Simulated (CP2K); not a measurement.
# GFN2-xTB run of Si2H4OF (SMILES O[Si](F)[SiH3])

What is the energy change on altering one bond length of Si2H4OF at GFN2-xTB? 

The results are computed with CP2K 2026.2.

2 further runs of the same task are left out: 1 that didn't finish, 1 set aside as unsound or not needed.

## 1. The molecule

Si2H4OF has 8 atoms, charge 0, and is taken as a doublet. SMILES: `O[Si](F)[SiH3]`. Geometry: relaxed at GFN2-xTB. This is one conformer, not always the lowest.

Bond lengths: O1–Si2 1.627 Å, Si2–F3 1.647 Å, Si2–Si4 2.295 Å, O1–H5 0.957 Å, Si4–H6 1.464 Å, Si4–H7 1.471 Å, Si4–H8 1.465 Å. Angles: O1–Si2–F3 100.3°, O1–Si2–Si4 113.6°, F3–Si2–Si4 107.1°, Si2–O1–H5 122.4°, Si2–Si4–H6 105.6°, Si2–Si4–H7 123.5°, Si2–Si4–H8 105.4°, H6–Si4–H7 106.5°, H6–Si4–H8 108.9°, H7–Si4–H8 106.5°.

## 2. Energy and gradient at GFN2-xTB

Input file molecule.inp:

```
&GLOBAL
   PROJECT_NAME molecule
   RUN_TYPE ENERGY_FORCE
   PRINT_LEVEL MEDIUM
&END GLOBAL

&FORCE_EVAL
   METHOD QS
   &DFT
      MULTIPLICITY 2
      LSD T
      &QS
         METHOD XTB
         EPS_DEFAULT 1.0E-10
         &XTB
            GFN_TYPE TBLITE
            &TBLITE
               METHOD GFN2
            &END TBLITE
            CHECK_ATOMIC_CHARGES F
         &END XTB
      &END QS
      &POISSON
         PERIODIC NONE
         POISSON_SOLVER ANALYTIC
      &END POISSON
      &SCF
         SCF_GUESS ATOMIC
         EPS_SCF 1.0E-07
         MAX_SCF 150
         ADDED_MOS 4
         &DIAGONALIZATION
            ALGORITHM STANDARD
         &END DIAGONALIZATION
         &MIXING
            METHOD DIRECT_P_MIXING
            ALPHA 0.4
         &END MIXING
         &SMEAR ON
            METHOD FERMI_DIRAC
            ELECTRONIC_TEMPERATURE [K] 300
         &END SMEAR
      &END SCF
      &PRINT
         &MOMENTS
            PERIODIC F
            REFERENCE COM
            MAX_MOMENT 1
         &END MOMENTS
         &MO ON
            ENERGIES T
            OCCUPATION_NUMBERS T
            NDIGITS 6
            &EACH
               QS_SCF 0
            &END EACH
            ADD_LAST NUMERIC
         &END MO
         &HIRSHFELD OFF
         &END HIRSHFELD
      &END PRINT
   &END DFT
   &SUBSYS
      &CELL
         ABC 13.9 12.7 13
         PERIODIC NONE
      &END CELL
      &COORD
         UNIT bohr
         O      2.9118412     2.3614774    -1.2530963
         Si     2.1249781    -0.0691073     0.4568602
         F      2.9967466    -2.3830391    -1.4336785
         Si    -2.1516044    -0.4575405     1.0603064
         H      3.4670427     2.2013420    -2.9658307
         H     -2.8789978     1.7032668     2.6277965
         H     -3.9910449    -0.5758184    -1.0212458
         H     -2.4789427    -2.7805808     2.5289071
      &END COORD
      &TOPOLOGY
         &CENTER_COORDINATES
         &END CENTER_COORDINATES
      &END TOPOLOGY
   &END SUBSYS
   &PRINT
      &FORCES ON
      &END FORCES
   &END PRINT
&END FORCE_EVAL
```

The run is started by

```
$ OMP_NUM_THREADS=1 cp2k.psmp -i molecule.inp -o molecule.out
```

Log:

```text
CP2K| version string:                                       CP2K version 2026.2
[...]
 GLOBAL| Method name                                                        CP2K
[...]
 GLOBAL| Run type                                                   ENERGY_FORCE
[...]
                             - Atoms:                                          8
[...]
                             - Spherical basis functions:                     30
[...]
 Number of electrons:                                                         13
[...]
  *** SCF run converged in    18 steps ***
[...]
  Fermi energy:                                                -0.29804917218728
[...]
 TB_DIPOLE| Moment [Debye]         -0.24782514       0.67290672       0.50871243
 TB_DIPOLE| Derivative [a.u.]       0.00000000       0.00000000       0.00000000
[...]
 ENERGY| Total FORCE_EVAL ( QS ) energy [hartree]            -14.352597182518911
 FORCES| Atomic forces [hartree/bohr]
 FORCES|   Atom     x               y               z               |f|
 FORCES|      1  1.95888704E-04  2.22807834E-04 -3.34608017E-04   4.47189267E-04
 FORCES|      2 -6.15272511E-04 -3.67107031E-04 -7.31476527E-04   1.02390710E-03
 FORCES|      3  3.12188817E-05 -2.42328255E-05  3.10266006E-04   3.12772829E-04
 FORCES|      4 -1.62497640E-04 -1.55981310E-04  5.14899201E-04   5.62011423E-04
 FORCES|      5  8.31130260E-06  1.62152870E-04  3.36261474E-04   3.73409172E-04
 FORCES|      6 -4.58849848E-05  1.87659159E-04 -1.14767526E-04   2.24706424E-04
 FORCES|      7  5.65742693E-04  1.05429601E-04  9.98883848E-05   5.84087224E-04
 FORCES|      8  2.24935541E-05 -1.30728298E-04 -8.04629951E-05   1.55145549E-04
 FORCES| Sum     5.71781121E-17 -1.54227759E-17  1.18083169E-16
 FORCES| Total atomic force                                       1.32101602E-16
[...]
```

It took 0.99 s on 1 thread of Intel Xeon 6975P-C (Granite Rapids), shared host; peak memory 0.19 GiB.

## 3. The distorted shape at the same level

Input file gas.inp:

```
&GLOBAL
   PROJECT gas
   RUN_TYPE ENERGY_FORCE
   PRINT_LEVEL MEDIUM
&END GLOBAL
&FORCE_EVAL
   METHOD Quickstep
   &DFT
      MULTIPLICITY 2
      UKS T
      # Quickstep
      &QS
         METHOD XTB
         EPS_DEFAULT 1.0E-10
         &XTB
            GFN_TYPE TBLITE
            &TBLITE
               METHOD GFN2
            &END TBLITE
            CHECK_ATOMIC_CHARGES F
         &END XTB
      &END QS
      # cluster boundary conditions
      &POISSON
         PERIODIC NONE
         POISSON_SOLVER ANALYTIC
      &END POISSON
      # self-consistent field
      &SCF
         SCF_GUESS ATOMIC
         EPS_SCF 1.0E-07
         MAX_SCF 150
         ADDED_MOS 4
         &DIAGONALIZATION
            ALGORITHM STANDARD
         &END DIAGONALIZATION
         &MIXING
            METHOD DIRECT_P_MIXING
            ALPHA 0.4
         &END MIXING
         &SMEAR ON
            METHOD FERMI_DIRAC
            ELECTRONIC_TEMPERATURE [K] 300
         &END SMEAR
      &END SCF
      # extra output
      &PRINT
         &MOMENTS
            PERIODIC F
            REFERENCE COM
            MAX_MOMENT 1
         &END MOMENTS
         &MO ON
            ENERGIES T
            OCCUPATION_NUMBERS T
            NDIGITS 6
            &EACH
               QS_SCF 0
            &END EACH
            ADD_LAST NUMERIC
         &END MO
         &HIRSHFELD OFF
         &END HIRSHFELD
      &END PRINT
   &END DFT
   # structure
   &SUBSYS
      &CELL
         ABC 14.1 12.7 13.5
         PERIODIC NONE
      &END CELL
      &COORD
         UNIT bohr
         O      2.5787486     2.4575510    -0.2255445
         Si     1.7918856     0.0269664     1.4844120
         F      2.6636540    -2.2869655    -0.4061267
         Si    -2.4846969    -0.3614668     2.0878582
         H      3.4670427     2.2013420    -2.9658307
         H     -3.2120903     1.7993405     3.6553483
         H     -4.3241375    -0.4797448     0.0063060
         H     -2.8120353    -2.6845071     3.5564589
      &END COORD
      &TOPOLOGY
         &CENTER_COORDINATES
         &END CENTER_COORDINATES
      &END TOPOLOGY
   &END SUBSYS
   # extra output
   &PRINT
      &FORCES ON
      &END FORCES
   &END PRINT
&END FORCE_EVAL
```

The run is started by

```
$ OMP_NUM_THREADS=1 cp2k.psmp -i gas.inp > gas.out 2>&1
```

Log:

```text
CP2K| version string:                                       CP2K version 2026.2
[...]
 GLOBAL| Method name                                                        CP2K
[...]
 GLOBAL| Run type                                                   ENERGY_FORCE
[...]
                             - Atoms:                                          8
[...]
                             - Spherical basis functions:                     30
[...]
 Number of electrons:                                                         13
[...]
  *** SCF run converged in    32 steps ***
[...]
  Fermi energy:                                                -0.31069072813279
[...]
 TB_DIPOLE| Moment [Debye]         -1.18476512      -0.13820994       1.23441601
 TB_DIPOLE| Derivative [a.u.]       0.00000000       0.00000000       0.00000000
[...]
 ENERGY| Total FORCE_EVAL ( QS ) energy [hartree]            -14.279393307644193
 FORCES| Atomic forces [hartree/bohr]
 FORCES|   Atom     x               y               z               |f|
 FORCES|      1  1.08173138E-02 -4.20075246E-02  2.60580730E-05   4.33779561E-02
 FORCES|      2  7.60102409E-03  4.28108703E-02 -5.42664369E-02   6.95369856E-02
 FORCES|      3  2.66240803E-04 -1.15967038E-03  1.18256840E-02   1.18853911E-02
 FORCES|      4 -4.41469104E-03 -4.14929368E-03  5.31570335E-03   8.05995267E-03
 FORCES|      5 -1.70043862E-02  4.99794892E-03  3.64435845E-02   4.05248504E-02
 FORCES|      6  4.82451245E-04  5.76129755E-04 -4.66072613E-05   7.52899021E-04
 FORCES|      7  3.82438678E-03  3.24302384E-04 -3.30038747E-04   3.85227619E-03
 FORCES|      8 -1.57233950E-03 -1.39276271E-03  1.03205300E-03   2.34033606E-03
 FORCES| Sum     8.30498864E-17  2.53703308E-17  2.70183181E-16
 FORCES| Total atomic force                                       2.83795505E-16
[...]
```

Run time: 1 s. Hardware: 1 thread of Intel Xeon 6975P-C (Granite Rapids), shared host; peak memory 0.18 GiB.

## 4. Results

Level: GFN2-xTB.

| quantity | value |
| --- | --- |
| first shape: total energy | -14.35260 Eh |
| first shape: dipole moment (from atomic charges alone) | 0.88 D |
| first shape: HOMO energy (highest over α and β) | -8.30 eV |
| first shape: LUMO energy (lowest over α and β) | -7.92 eV |
| first shape: largest force on an atom | 0.053 eV/Å |
| distorted shape: total energy | -14.27939 Eh |
| distorted shape: dipole moment (from atomic charges alone) | 1.72 D |
| distorted shape: HOMO energy (highest over α and β) | -8.67 eV |
| distorted shape: LUMO energy (lowest over α and β) | -8.24 eV |
| distorted shape: largest force on an atom | 3.576 eV/Å |
| energy change with the O1–H5 bond stretched from 0.957 to 1.530 Å | 1.992 eV |

**Reading.** With the O1–H5 bond stretched from 0.957 to 1.530 Å the energy rises by 1.99 eV (192 kJ/mol). The dipole (first shape) comes from point charges on the atoms alone, without atomic dipoles, so it is partial. The dipole (distorted shape) comes from point charges on the atoms alone, without atomic dipoles, so it is partial.
